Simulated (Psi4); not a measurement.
# CCSD(T)/6-311+G(d,p) (density fitting, density fitting for correlation) run of CH4Be (BeMeH)

What is the energy difference between two shapes of CH4Be (BeMeH) at CCSD(T)/6-311+G** (density fitting, density fitting for correlation)? 

The results are computed with Psi4 1.11.

1 further run of the same task is left out (set aside as unsound or not needed).

## (1) The structure to begin with

The species is CH4Be (6 atoms), meant as a singlet with charge 0. SMILES: `[H][Be][CH3]`. Geometry: a GFN2-xTB relaxation, a rough one for these elements and not checked as a minimum.

Bond lengths: Be1–C2 1.726 Å, C2–H3 1.092 Å, C2–H4 1.092 Å, C2–H5 1.092 Å, Be1–H6 1.281 Å. Angles: Be1–C2–H3 114.5°, Be1–C2–H4 114.2°, Be1–C2–H5 114.2°, C2–Be1–H6 179.6°, H3–C2–H4 104.2°, H3–C2–H5 104.3°, H4–C2–H5 104.2°.

## (2) Energy and gradient at CCSD(T)/6-311+G(d,p) (density fitting, density fitting for correlation)

Contents of calc.py:

```python
import psi4

psi4.set_memory(1600000000)
psi4.set_num_threads(1)
psi4.core.set_output_file('run.log', False)

m = psi4.geometry("""
0 1
Be    -0.008130     0.005930    -1.161750
C      0.001650     0.000210     0.563950
H     -0.430450     0.891450     1.022720
H      0.998090    -0.072360     1.005040
H     -0.550560    -0.828180     1.012550
H     -0.010600     0.002940    -2.442520
no_reorient
no_com
""")

psi4.set_options({
    'scf_type': 'df',
    'freeze_core': True,
    'cc_type': 'df',
})

energy_value, wavefunction = psi4.gradient('ccsd(t)/6-311+G**', molecule=m, return_wfn=True)
print('gradient / Eh bohr^-1')
print(energy_value.np.round(6))
print(f'energy = {wavefunction.energy():.10f} Eh')
for k, v in sorted(psi4.core.scalar_variables().items()):
    print(f'{k:45s} {v:18.10f}')
```

Command:

```
$ python calc.py
```

run.log, cut to the lines that bear on the results:

```text
[...]
  Running in c1 symmetry.
[...]
  Nuclear repulsion =   22.808945068163926
[...]
  Multiplicity = 1
[...]
  Nalpha       = 7
  Nbeta        = 7
[...]
    Number of basis functions: 68
[...]
   @DF-RHF iter   1:   -54.72334749064593   -7.90689e-01   6.55560e-03 DIIS/ADIIS
[...]
   @DF-RHF iter  12:   -54.83152781080578   -1.20792e-13   4.42271e-11 DIIS
[...]
    Orbital Energies [Eh]
    ---------------------
    Doubly Occupied:
       1A    -11.180964     2A     -4.654747     3A     -0.911139
       4A     -0.523887     5A     -0.523620     6A     -0.479317
       7A     -0.431877
[...]
  @DF-RHF Final Energy:   -54.83152781080578
   => Energetics <=
    Nuclear Repulsion Energy =             22.8089450681639256
    One-Electron Energy =                -117.8698440864264398
    Two-Electron Energy =                  40.2293712074567367
    Total Energy =                        -54.8315278108057811
[...]
 Multipole Moments:
 ------------------------------------------------------------------------------------
     Multipole            Electronic (a.u.)      Nuclear  (a.u.)        Total (a.u.)
 ------------------------------------------------------------------------------------
 L = 1.  Multiply by 2.5417464519 to convert [e a0] to [Debye]
 Dipole X            :          0.0284087           -0.0305002           -0.0020914
 Dipole Y            :         -0.0315756            0.0355835            0.0040080
 Dipole Z            :          1.3732930           -1.2576316            0.1156614
 Magnitude           :                                                    0.1157497
[...]
	Warning: cc_lambda option is changed to TRUE
	For this residual convergence, default PCG convergence is:     1.00e-07
[...]
	DF-MP2 Total Energy (a.u.)         :   -55.03604551007404
[...]
	DF-CCSD Total Energy (a.u.)        :   -55.06361354351284
[...]
	DF-CCSD(T) Total Energy (a.u.)     :   -55.06970654577601
[...]
```

The script printed:

```text
gradient / Eh bohr^-1
[[-1.8000e-04  1.2500e-04 -3.0223e-02]
 [-1.8000e-04  1.8000e-04  7.0520e-03]
 [ 3.9030e-03 -7.8850e-03  1.8680e-03]
 [-8.5080e-03  5.6300e-04  2.0670e-03]
 [ 4.8690e-03  7.0730e-03  1.9720e-03]
 [ 9.5000e-05 -5.6000e-05  1.7264e-02]]
energy = -55.0697065458 Eh
(T) CORRECTION ENERGY                              -0.0060930023
CCSD CORRELATION ENERGY                            -0.2320857327
CCSD DOUBLES ENERGY                                -0.2320857327
CCSD SINGLES ENERGY                                 0.0000000000
CCSD TOTAL ENERGY                                 -55.0636135435
CCSD(T) CORRELATION ENERGY                         -0.2381787350
CCSD(T) TOTAL ENERGY                              -55.0697065458
CURRENT CORRELATION ENERGY                         -0.2381787350
CURRENT ENERGY                                    -55.0697065458
CURRENT REFERENCE ENERGY                          -54.8315278108
DD SOLVATION ENERGY                                 0.0000000000
HF KINETIC ENERGY                                  54.8153596394
HF POTENTIAL ENERGY                              -109.6468874502
HF TOTAL ENERGY                                   -54.8315278108
HF VIRIAL RATIO                                     2.0002949570
MP2 CORRELATION ENERGY                             -0.2045176993
MP2 DOUBLES ENERGY                                 -0.2045176993
MP2 SINGLES ENERGY                                  0.0000000000
MP2 TOTAL ENERGY                                  -55.0360455101
NUCLEAR REPULSION ENERGY                           22.8089450682
ONE-ELECTRON ENERGY                              -117.8698440864
PCM POLARIZATION ENERGY                             0.0000000000
PE ENERGY                                           0.0000000000
SCF ITERATION ENERGY                              -54.8315278108
SCF ITERATIONS                                     12.0000000000
SCF TOTAL ENERGY                                  -54.8315278108
SCS(N)-MP2 CORRELATION ENERGY                      54.8315278108
SCS(N)-MP2 TOTAL ENERGY                             0.0000000000
SCS-MP2 CORRELATION ENERGY                         54.8315278108
SCS-MP2 TOTAL ENERGY                                0.0000000000
SOS-MP2 CORRELATION ENERGY                         54.8315278108
SOS-MP2 TOTAL ENERGY                                0.0000000000
TWO-ELECTRON ENERGY                                40.2293712075
```

Run time: 9 s. Hardware: 1 thread of Intel Xeon 6975P-C (Granite Rapids), shared host; peak memory 0.65 GiB.

## (3) The distorted shape, same level

Contents of input.in:

```
memory 1.6 GB

molecule {
  0 1
  Be
  C 1 r2
  H 2 r3 1 a3
  H 2 r4 3 a4 1 d4
  H 2 r5 3 a5 4 d5
  H 1 r6 4 a6 2 d6

  r2 = 1.687737
  r3 = 1.087948
  a3 = 115.29362
  r4 = 1.13057
  a4 = 102.29173
  d4 = 119.91853
  r5 = 1.118268
  a5 = 105.21428
  d5 = 108.61134
  r6 = 1.301277
  a6 = 154.8695
  d6 = 179.33394
  no_reorient
  no_com
}

set scf_type df
set freeze_core true
set cc_type df

e, wfn = gradient("ccsd(t)/6-311+G**", return_wfn=True)
```

Command:

```
$ psi4 input.in input.out -n 1
```

input.out, cut to the lines that bear on the results:

```text
[...]
  Running in c1 symmetry.
[...]
  Nuclear repulsion =   22.802937767032283
[...]
  Multiplicity = 1
[...]
  Nalpha       = 7
  Nbeta        = 7
[...]
    Number of basis functions: 68
[...]
   @DF-RHF iter   1:   -54.72252733822909   -8.00180e-01   6.53754e-03 DIIS/ADIIS
[...]
   @DF-RHF iter  13:   -54.83081869854433    4.97380e-14   2.16426e-11 DIIS
[...]
    Orbital Energies [Eh]
    ---------------------
    Doubly Occupied:
       1A    -11.186923     2A     -4.652949     3A     -0.907700
       4A     -0.525229     5A     -0.516024     6A     -0.476557
       7A     -0.435924
[...]
  @DF-RHF Final Energy:   -54.83081869854433
   => Energetics <=
    Nuclear Repulsion Energy =             22.8029377670322830
    One-Electron Energy =                -117.8649032606534206
    Two-Electron Energy =                  40.2311467950767963
    Total Energy =                        -54.8308186985443342
[...]
 Multipole Moments:
 ------------------------------------------------------------------------------------
     Multipole            Electronic (a.u.)      Nuclear  (a.u.)        Total (a.u.)
 ------------------------------------------------------------------------------------
 L = 1.  Multiply by 2.5417464519 to convert [e a0] to [Debye]
 Dipole X            :          0.0404918           -0.0942231           -0.0537313
 Dipole Y            :         -0.0043961            0.0136112            0.0092151
 Dipole Z            :         -1.8268740            1.9844823            0.1576084
 Magnitude           :                                                    0.1667704
[...]
	Warning: cc_lambda option is changed to TRUE
	For this residual convergence, default PCG convergence is:     1.00e-07
[...]
	DF-MP2 Total Energy (a.u.)         :   -55.03591400591911
[...]
	DF-CCSD Total Energy (a.u.)        :   -55.06364693605470
[...]
	DF-CCSD(T) Total Energy (a.u.)     :   -55.06985425057124
[...]
```

Wall time 9.6 s (1 thread of Intel Xeon 6975P-C (Granite Rapids), shared host); peak memory 0.65 GiB.

## (4) What came out

Level: CCSD(T)/6-311+G** (density fitting, density fitting for correlation), 2 core orbitals frozen.

```
                                                    quantity         value
                                   first shape: total energy  -55.06971 Eh
            first shape: HOMO energy (Hartree–Fock orbitals)     -11.75 eV
            first shape: LUMO energy (Hartree–Fock orbitals)       0.89 eV
          first shape: HOMO–LUMO gap (Hartree–Fock orbitals)      12.64 eV
    first shape: correlation energy (2 core orbitals frozen)    -238.2 mEh
                                 first shape: (T) correction     -6.09 mEh
                       first shape: largest force on an atom    1.554 eV/Å
                               distorted shape: total energy  -55.06985 Eh
        distorted shape: HOMO energy (Hartree–Fock orbitals)     -11.86 eV
        distorted shape: LUMO energy (Hartree–Fock orbitals)       0.88 eV
      distorted shape: HOMO–LUMO gap (Hartree–Fock orbitals)      12.74 eV
distorted shape: correlation energy (2 core orbitals frozen)    -239.0 mEh
                             distorted shape: (T) correction     -6.21 mEh
                   distorted shape: largest force on an atom    1.387 eV/Å
                      energy change with the atoms displaced     -0.004 eV
```

In words: With the atoms displaced the energy falls by 0.00 eV (0.1 kcal/mol). The first shape isn't relaxed at this level, so the change isn't measured from a minimum. The largest force (first shape) is 1.55 eV/Å: the shape isn't a stationary point for this species at this level. The triples (first shape) make up 2.6 % of the correlation energy. The triples (distorted shape) make up 2.6 % of the correlation energy.
